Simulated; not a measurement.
# quartet GeH3O: levels of theory compared

Wanted: a comparison of 3 runs (UB3LYP/6-31G*, U-r2SCAN/def2-TZVP, U-revPBE/def2-TZVP) of quartet GeH3O. 

Program for the calculation: unnamed code.

53 further runs of the same task are left out: 1 that didn't finish, 52 set aside as unsound or not needed. Runs told in other sessions of the task aren't counted.

## 1. The structure to begin with

The species is GeH3O (5 atoms), meant as a quartet with charge 0. As SMILES of the parent species, `[O][GeH3]`. Geometry: relaxed at PBE0-D4/def2-TZVP. That shape belongs to the parent species and isn't relaxed for this state.

Bond lengths: O1–Ge2 1.795 Å, Ge2–H3 1.536 Å, Ge2–H4 1.536 Å, Ge2–H5 1.537 Å. Angles: O1–Ge2–H3 109.7°, O1–Ge2–H4 109.7°, O1–Ge2–H5 102.4°, H3–Ge2–H4 111.5°, H3–Ge2–H5 111.6°, H4–Ge2–H5 111.6°.

## 2. The energy at UB3LYP/6-31G(d) (spherical functions) (run 1)

in.yaml

```yaml
crystal:
  periodic: [false, false, false]
  atoms:
    - {symbol: O, position_ang: [-1.443900, 0.418600, 0.777300]}
    - {symbol: Ge, position_ang: [0.072300, -0.056300, -0.056900]}
    - {symbol: H, position_ang: [-0.162200, -0.091200, -1.574700]}
    - {symbol: H, position_ang: [0.548000, -1.418100, 0.471500]}
    - {symbol: H, position_ang: [1.035700, 1.073400, 0.341400]}
basis:
  gaussian:
    orbitals: 6-31G_st_-spherical.json
magnetization:
  spin_polarized: true
  initial_magnetization: 3
hamiltonian:
  xc: {name: B3LYP}
accuracy: high
output:
  orbitals: {seedname: orbitals}
```

The basis set 6-31G* is read from a file made from the Basis Set Exchange's data (not shown).

Started as:

```sh
$ dft run in.yaml --threads 1 --pin off --max-ram 3480MiB --events-out events.jsonl --progress --plain --runs-dir runs
```

What it wrote:

```text
Warning: RAYON_NUM_THREADS=1 ignored (pool sized by the plan → 1); use --threads N
Functional definition: B3LYP
  name "B3LYP"
  parameter a0 = 0.2
  parameter ax = 0.72
  parameter ac = 0.81
  exchange = (1 - a0 - ax)*slater_x + ax*b88_x + a0*exact_x
  correlation = (1 - ac)*vwn_rpa_c + ac*lyp_c
1055 factors; integrals over basis functions are off by at most 4.0e-9 eV
mean field evaluation 1: about -58597.2461 eV, gradient 2.0e1 eV
mean field evaluation 2: about -58590.8360 eV, gradient 4.1e1 eV
mean field evaluation 4: about -58598.9216 eV, gradient 4.3e0 eV
mean field evaluation 8: about -58599.1086 eV, gradient 1.4e-1 eV
mean field evaluation 16: about -58599.1088 eV, gradient 4.7e-4 eV
mean field evaluation 32: about -58599.1088 eV, gradient 3.5e-8 eV
mean field -58599.10875938 eV, -2153.4775270048 hartree, gradient 3.5e-8 eV, S^2 3.760097; 2 other end points of the search recorded, 0 dependent functions left out
reference -58599.10879551 eV, -2153.4775283323 hartree; 23, 20 occupied and 29, 32 virtual orbitals, 1055 factors
Total energy: -58599.10879551 eV, -2153.4775283323 hartree
```

Run time: 7.2 s. Hardware: 1 thread of Arm Neoverse V1, shared host; peak memory 0.2 GiB.

## 3. The energy at U-r2SCAN/def2-TZVP (run 2)

input.yaml

```yaml
basis:
  gaussian: {orbitals: def2-TZVP}
crystal:
  periodic: [false, false, false]
  atoms:
    - {symbol: O, position_ang: [-1.443900, 0.418600, 0.777300]}
    - {symbol: Ge, position_ang: [0.072300, -0.056300, -0.056900]}
    - {symbol: H, position_ang: [-0.162200, -0.091200, -1.574700]}
    - {symbol: H, position_ang: [0.548000, -1.418100, 0.471500]}
    - {symbol: H, position_ang: [1.035700, 1.073400, 0.341400]}
magnetization: {spin_polarized: true, initial_magnetization: 3}
hamiltonian: {xc: r2scan}
accuracy: high
output: {orbitals: {seedname: orbitals}}
```

Started as:

```sh
$ dft run input.yaml --threads 1 --pin off --max-ram 3480MiB --events-out events.jsonl --progress --plain --runs-dir runs
```

What it wrote:

```text
Warning: RAYON_NUM_THREADS=1 ignored (pool sized by the plan → 1); use --threads N
Functional definition: r2SCAN
  name "r2SCAN"
  parameter k0 = 0.174
  parameter k1 = 0.065
  parameter a1 = 4.9479
  exchange = r2scan_x(k0 = k0, k1 = k1, a1 = a1)
  correlation = r2scan_c
1610 factors; integrals over basis functions are off by at most 4.7e-9 eV
mean field evaluation 1: about -58604.1373 eV, gradient 2.1e1 eV
mean field evaluation 2: about -58596.9072 eV, gradient 4.3e1 eV
mean field evaluation 4: about -58605.4566 eV, gradient 3.4e0 eV
mean field evaluation 8: about -58605.5077 eV, gradient 1.6e-1 eV
mean field evaluation 16: about -58605.5079 eV, gradient 5.4e-4 eV
mean field evaluation 32: about -58604.1732 eV, gradient 6.1e0 eV
mean field -58605.50790604 eV, -2153.7126913070 hartree, gradient 4.1e-8 eV, S^2 3.761799; 3 other end points of the search recorded, 0 dependent functions left out
reference -58605.50790818 eV, -2153.7126913857 hartree; 23, 20 occupied and 74, 77 virtual orbitals, 1610 factors
Total energy: -58605.50790818 eV, -2153.7126913857 hartree
```

Run time: 24 s. Hardware: 1 thread of Arm Neoverse V1, shared host; peak memory 0.33 GiB.

## 4. The energy at U-revPBE/def2-TZVP (run 3)

run.yaml

```yaml
crystal:
  periodic: [false, false, false]
  atoms:
    - {symbol: O, position_ang: [-1.443900, 0.418600, 0.777300]}
    - {symbol: Ge, position_ang: [0.072300, -0.056300, -0.056900]}
    - {symbol: H, position_ang: [-0.162200, -0.091200, -1.574700]}
    - {symbol: H, position_ang: [0.548000, -1.418100, 0.471500]}
    - {symbol: H, position_ang: [1.035700, 1.073400, 0.341400]}
basis:
  gaussian:
    orbitals: def2-TZVP
output: {orbitals: {seedname: orbitals}}
magnetization:
  spin_polarized: true
  initial_magnetization: 3
hamiltonian:
  xc: {name: revPBE}
accuracy: high
```

Started as:

```sh
$ dft run run.yaml --threads 1 --pin off --max-ram 3480MiB --events-out events.jsonl --progress --plain --runs-dir runs
```

What it wrote:

```text
Warning: RAYON_NUM_THREADS=1 ignored (pool sized by the plan → 1); use --threads N
Functional definition: revPBE
  name "revPBE"
  parameter kappa = 1.245
  parameter beta = 0.06672455060314922
  exchange = pbe_x(kappa = kappa, mu = beta*pi^2/3)
  correlation = pbe_c(beta = beta)
1610 factors; integrals over basis functions are off by at most 4.7e-9 eV
mean field evaluation 1: about -58600.4625 eV, gradient 2.3e1 eV
mean field evaluation 2: about -58591.0043 eV, gradient 5.0e1 eV
mean field evaluation 4: about -58601.2136 eV, gradient 1.1e1 eV
mean field evaluation 8: about -58601.9354 eV, gradient 3.1e-1 eV
mean field evaluation 16: about -58601.9361 eV, gradient 2.2e-4 eV
mean field evaluation 32: about -58598.1695 eV, gradient 1.6e1 eV
mean field -58601.93607081 eV, -2153.5814287834 hartree, gradient 3.7e-8 eV, S^2 3.755910; 6 other end points of the search recorded, 0 dependent functions left out
reference -58601.93607482 eV, -2153.5814289308 hartree; 23, 20 occupied and 74, 77 virtual orbitals, 1610 factors
Total energy: -58601.93607482 eV, -2153.5814289308 hartree
```

It took 11 s on 1 thread of Arm Neoverse V1, shared host; peak memory 0.26 GiB.

## 5. The series

| run | level | energy (Eh) | HOMO energy (eV) | ⟨S²⟩ | wall time |
| --- | --- | --- | --- | --- | --- |
| 1 | UB3LYP/6-31G* (spherical functions) | -2153.477528 | -2.20 | 3.760 | 7.2 s |
| 2 | U-r2SCAN/def2-TZVP | -2153.712691 | -1.76 | 3.762 | 24 s |
| 3 | U-revPBE/def2-TZVP | -2153.581429 | -1.56 | 3.756 | 11 s |

## 6. Results

| quantity | value |
| --- | --- |
| run 3: total energy | -2153.58143 Eh |
| run 3: HOMO energy (highest over α and β) | -1.56 eV |
| run 3: ⟨S²⟩ | 3.756 |

**Reading.** Totals of different functionals can't be ranked against each other. All runs together took 42 s, the longest 24 s.
